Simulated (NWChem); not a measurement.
Molecule: C3H5F; SMILES CC(=C)F

Computed with NWChem. The geometry was optimised at PBE-D3(BJ)/def2-SVP. B3LYP is NWChem's, with the RPA form of VWN correlation.

**Question.** Among these, which level gives the lowest value of “dipole (D)”?
A. B3LYP/cc-pVTZ
B. B3LYP/aug-cc-pVDZ
C. B3LYP/cc-pVDZ

**Answer.** C, B3LYP/cc-pVDZ. Values: B3LYP/cc-pVDZ 1.44; B3LYP/cc-pVTZ 1.53; B3LYP/aug-cc-pVDZ 1.61
